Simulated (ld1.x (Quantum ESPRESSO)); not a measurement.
# Zirconium: generating and testing an ultrasoft potential

Do these settings give a usable potential? It is generated, then checked for transferability, scattering, ghosts and hardness.

Method: ld1.x (Quantum ESPRESSO) 7.5, PBE, scalar-relativistic.

## Step 1: The atom and the settings

The settings as typed:

```json
{
 "element": "zirconium (Zr, Z = 40)",
 "type": "ultrasoft",
 "frozen core": "[Ar] 3d10",
 "valence charge": "12",
 "reference configuration": "4s2 4p6 4d2 5s2 5p0",
 "partial waves": "4s (bound): rcut 1.80, rcutus 2.05 bohr; 5s (bound): rcut 1.80, rcutus 2.05 bohr; 4p (bound): rcut 2.35, rcutus 2.45 bohr; 5p (bound, empty): rcut 2.35, rcutus 2.45 bohr; 4d (bound): rcut 1.65, rcutus 1.80 bohr; 4d channel at 1.75 Ry: rcut 1.65, rcutus 1.80 bohr",
 "local potential": "all-electron potential smoothed inside 1.35 bohr (lloc = -1)",
 "core correction": "Bessel-smoothed model core inside 1.75 bohr",
 "augmentation charge": "PSQ, inside the norm-conserving radii"
}
```

An earlier all-electron run gives the scale for the radii.

All-electron outer shells of the reference configuration (PBE, scalar-relativistic, ld1.x):

```json
{"shell": "3p", "level (eV)": "-317.66", "outermost node (bohr)": "0.18", "outermost maximum (bohr)": "0.40"}
{"shell": "3d", "level (eV)": "-174.71", "outermost node (bohr)": "–", "outermost maximum (bohr)": "0.35"}
{"shell": "4s", "level (eV)": "-54.50", "outermost node (bohr)": "0.55", "outermost maximum (bohr)": "1.08"}
{"shell": "4p", "level (eV)": "-32.46", "outermost node (bohr)": "0.56", "outermost maximum (bohr)": "1.17"}
{"shell": "5s", "level (eV)": "-4.44", "outermost node (bohr)": "1.47", "outermost maximum (bohr)": "3.15"}
{"shell": "4d", "level (eV)": "-3.60", "outermost node (bohr)": "0.58", "outermost maximum (bohr)": "1.59"}
{"shell": "5p", "level (eV)": "-1.47", "outermost node (bohr)": "1.70", "outermost maximum (bohr)": "4.15"}
```

## Step 2: The generation run

Zr.in reads:

```
 &input
   title='Zr', zed=40., rel=1, dft='PBE', iswitch=3,
   config='[Kr] 4d2 5s2 5p0',
   nld=3, rlderiv=2.65, eminld=-6.0, emaxld=5.0, deld=0.02
 /
 &inputp
   pseudotype=3, tm=.true., lloc=-1, rcloc=1.35,
   nlcc=.true., new_core_ps=.true., rcore=1.75,
   which_augfun='PSQ', rmatch_augfun_nc=.true.,
   file_pseudopw='Zr.UPF', file_wfcaegen='ae.wfc', file_wfcncgen='nc.wfc', file_beta='beta', file_chi='chi', file_wfcusgen='us.wfc'
 /
6
4S  1  0   2.00   0.00  1.80  2.05  0.0
5S  2  0   2.00   0.00  1.80  2.05  0.0
4P  2  1   6.00   0.00  2.35  2.45  0.0
5P  3  1   0.00   0.00  2.35  2.45  0.0
4D  3  2   2.00   0.00  1.65  1.80  0.0
4D  3  2   0.00   1.75  1.65  1.80  0.0
 &test
   configts(1)='4s2 4p6 4d2 5s2 5p0'
 /
```

The run is started by

```sh
$ ld1.x < Zr.in > Zr.out
```

Output in Zr.out (without the banner and most projector matrices):

```text
     Program LD1 v.7.5
     --------------------------- All-electron run ----------------------------

     Zr
     scalar relativistic calculation

     atomic number is 40.00
     dft =PBE   lsd =0 sic =0 latt =0  beta=0.20 tr2=1.0E-14
     Exchange-correlation= PBE
                           (   1   4   3   4   0   0   0)
     mesh =1225 r(mesh) = 100.59681 a.u. xmin = -7.00 dx = 0.01250
     1 Ry =  13.60569312 eV, c = 137.03599908

     n l     nl                  e(Ry)          e(Ha)          e(eV)
     1 0     1S 1( 2.00)     -1310.1237      -655.0619    -17825.1411
     2 0     2S 1( 2.00)      -181.5303       -90.7651     -2469.8452
     2 1     2P 1( 6.00)      -161.8775       -80.9388     -2202.4559
     3 0     3S 1( 2.00)       -29.7501       -14.8750      -404.7707
     3 1     3P 1( 6.00)       -23.3474       -11.6737      -317.6579
     4 0     4S 1( 2.00)        -4.0060        -2.0030       -54.5045
     4 1     4P 1( 6.00)        -2.3859        -1.1929       -32.4614
     3 2     3D 1(10.00)       -12.8408        -6.4204      -174.7080
     4 2     4D 1( 2.00)        -0.2645        -0.1323        -3.5989
     5 0     5S 1( 2.00)        -0.3263        -0.1631        -4.4392
     5 1     5P 1( 0.00)        -0.1080        -0.0540        -1.4693

     final scf error:  3.8E-15 reached in  25 iterations

     Etot =   -7197.066779 Ry,   -3598.533389 Ha,  -97921.081979 eV

     Ekin =    7400.180090 Ry,    3700.090045 Ha,  100684.579354 eV
     Encl =  -17329.433663 Ry,   -8664.716831 Ha, -235778.956414 eV
     Eh   =    2959.970718 Ry,    1479.985359 Ha,   40272.453242 eV
     Exc  =    -227.783923 Ry,    -113.891962 Ha,   -3099.158161 eV

     normalization and overlap integrals

     s(1S/1S) =  1.000000  <r> =   0.0371  <r2> =    0.0019  r(max) =   0.0241
     s(2S/2S) =  1.000000  <r> =   0.1626  <r2> =    0.0312  r(max) =   0.1368
     s(2P/2P) =  1.000000  <r> =   0.1417  <r2> =    0.0245  r(max) =   0.1093
     s(3S/3S) =  1.000000  <r> =   0.4585  <r2> =    0.2410  r(max) =   0.4060
     s(3P/3P) =  1.000000  <r> =   0.4621  <r2> =    0.2489  r(max) =   0.4010
     s(4S/4S) =  1.000000  <r> =   1.2129  <r2> =    1.6687  r(max) =   1.0764
     s(4P/4P) =  1.000000  <r> =   1.3687  <r2> =    2.1516  r(max) =   1.1748
     s(3D/3D) =  1.000000  <r> =   0.4525  <r2> =    0.2477  r(max) =   0.3495
     s(4D/4D) =  1.000000  <r> =   2.2977  <r2> =    6.6283  r(max) =   1.5859
     s(5S/5S) =  1.000000  <r> =   3.7281  <r2> =   15.8828  r(max) =   3.1538
     s(5P/5P) =  1.000000  <r> =   5.1644  <r2> =   31.0604  r(max) =   4.1521

     ------------------------ End of All-electron run ------------------------

     --------------------- Generating US pseudopotential ---------------------

      Generating local potential from pseudized AE potential:
      Matching radius rcloc =   1.3500

      Local pseudo, rcloc= 1.365 Estimated cut-off energy=    13.25 Ry

      Computing core charge for nlcc:

       r > 1.75 : true rho core
      Core charge pseudized with two Bessel functions
      Integrated core pseudo-charge :   0.19
      Wfc-us  4S rcutus= 2.036  Estimated cut-off energy=    13.35 Ry
      Wfc-us  5S rcutus= 2.036  Estimated cut-off energy=    27.18 Ry
      Wfc-us  4P rcutus= 2.426  Estimated cut-off energy=    14.72 Ry
      Wfc-us  5P rcutus= 2.426  Estimated cut-off energy=    27.67 Ry
      Wfc-us  4D rcutus= 1.797  Estimated cut-off energy=    34.70 Ry
      Wfc-us  4D rcutus= 1.797  Estimated cut-off energy=    42.35 Ry

     Q pseudized with Bessel functions
     Expected ecutrho=     155.0039 due to l1=  2   l2=  2

     ------------------- End of pseudopotential generation -------------------

     [... the all-electron block is printed once more ...]


     Computing logarithmic derivative in   2.66416
     Computing logarithmic derivative in   2.66416
     Computing the partial wave expansion
     R is outside the sphere for l=    0 j= 0.00
     R is outside the sphere for l=    0 j= 0.00
     R is outside the sphere for l=    1 j= 0.00
     R is outside the sphere for l=    1 j= 0.00
     R is outside the sphere for l=    2 j= 0.00
     R is outside the sphere for l=    2 j= 0.00

     ---------------------- Testing the pseudopotential ----------------------

     Zr
     scalar relativistic calculation

     atomic number is 40.00   valence charge is 12.00
     dft =PBE   lsd =0 sic =0 latt =0  beta=0.20 tr2=1.0E-14
     mesh =1225 r(mesh) = 100.59681 xmin = -7.00 dx = 0.01250

     n l     nl             e AE (Ry)        e PS (Ry)    De AE-PS (Ry)
     1 0     4S   1( 2.00)       -4.00601       -4.00596       -0.00005
     2 1     4P   1( 6.00)       -2.38587       -2.38583       -0.00004
     3 2     4D   1( 2.00)       -0.26451       -0.26450       -0.00002
     2 0     5S   1( 2.00)       -0.32628       -0.32627       -0.00001
     3 1     5P   1( 0.00)       -0.10799       -0.10799       -0.00000

     eps = 2.9E-15  iter =  6

     Etot =   -7197.066779 Ry,   -3598.533389 Ha,  -97921.081979 eV
     Etotps =   -96.171674 Ry,     -48.085837 Ha,   -1308.482289 eV

     Ekin =      23.368808 Ry,      11.684404 Ha,     317.948833 eV
     Encl =    -212.731838 Ry,    -106.365919 Ha,   -2894.364099 eV
     Ehrt =      75.847435 Ry,      37.923717 Ha,    1031.956922 eV
     Ecxc =     -11.757188 Ry,      -5.878594 Ha,    -159.964686 eV
     (Ecc =      -0.103897 Ry,      -0.051949 Ha,      -1.413592 eV)
     Epseu=      29.101108 Ry,      14.550554 Ha,     395.940741 eV

     ---------------------- End of pseudopotential test ----------------------
```

Run time: 1.5 s. Hardware: 1 thread, shared host. (Generation and the later configuration tests together.)

All-electron and pseudo partial waves u(r) = r·R(r), from the program's wave files:

| r (bohr) | 4s AE | 4s PS | 5p AE | 5p PS |
| --- | --- | --- | --- | --- |
| 0.123 | 0.3410 | 0.2469 | 0.0523 | 0.0213 |
| 0.245 | -0.3180 | 0.4791 | -0.0806 | 0.0811 |
| 0.368 | -0.5474 | 0.6890 | -0.1100 | 0.1706 |
| 0.490 | -0.2306 | 0.8632 | -0.0458 | 0.2740 |
| 0.613 | 0.2408 | 0.9976 | 0.0453 | 0.3767 |
| 0.735 | 0.6371 | 1.0859 | 0.1228 | 0.4611 |
| 0.858 | 0.8977 | 1.1289 | 0.1737 | 0.5160 |
| 0.980 | 1.0247 | 1.1282 | 0.1957 | 0.5330 |
| 1.103 | 1.0503 | 1.0892 | 0.1932 | 0.5108 |
| 1.225 | 1.0067 | 1.0196 | 0.1715 | 0.4537 |
| 1.348 | 0.9222 | 0.9273 | 0.1361 | 0.3695 |
| 1.470 | 0.8190 | 0.8227 | 0.0925 | 0.2706 |
| 1.593 | 0.7097 | 0.7130 | 0.0437 | 0.1667 |
| 1.715 | 0.6051 | 0.6071 | -0.0065 | 0.0692 |
| 1.838 | 0.5082 | 0.5089 | -0.0569 | -0.0173 |
| 1.960 | 0.4229 | 0.4230 | -0.1054 | -0.0887 |
| 2.083 | 0.3485 | 0.3485 | -0.1519 | -0.1469 |
| 2.205 | 0.2858 | 0.2858 | -0.1950 | -0.1943 |
| 2.328 | 0.2326 | 0.2326 | -0.2352 | -0.2352 |
| 2.450 | 0.1889 | 0.1889 | -0.2717 | -0.2717 |
| 2.573 | 0.1525 | 0.1525 | -0.3051 | -0.3051 |
| 2.695 | 0.1230 | 0.1230 | -0.3349 | -0.3349 |
| 2.818 | 0.0988 | 0.0988 | -0.3618 | -0.3618 |
| 2.940 | 0.0793 | 0.0793 | -0.3852 | -0.3852 |
| 3.063 | 0.0635 | 0.0635 | -0.4058 | -0.4058 |
| 3.185 | 0.0508 | 0.0508 | -0.4234 | -0.4234 |

[end of part 1 of 2]
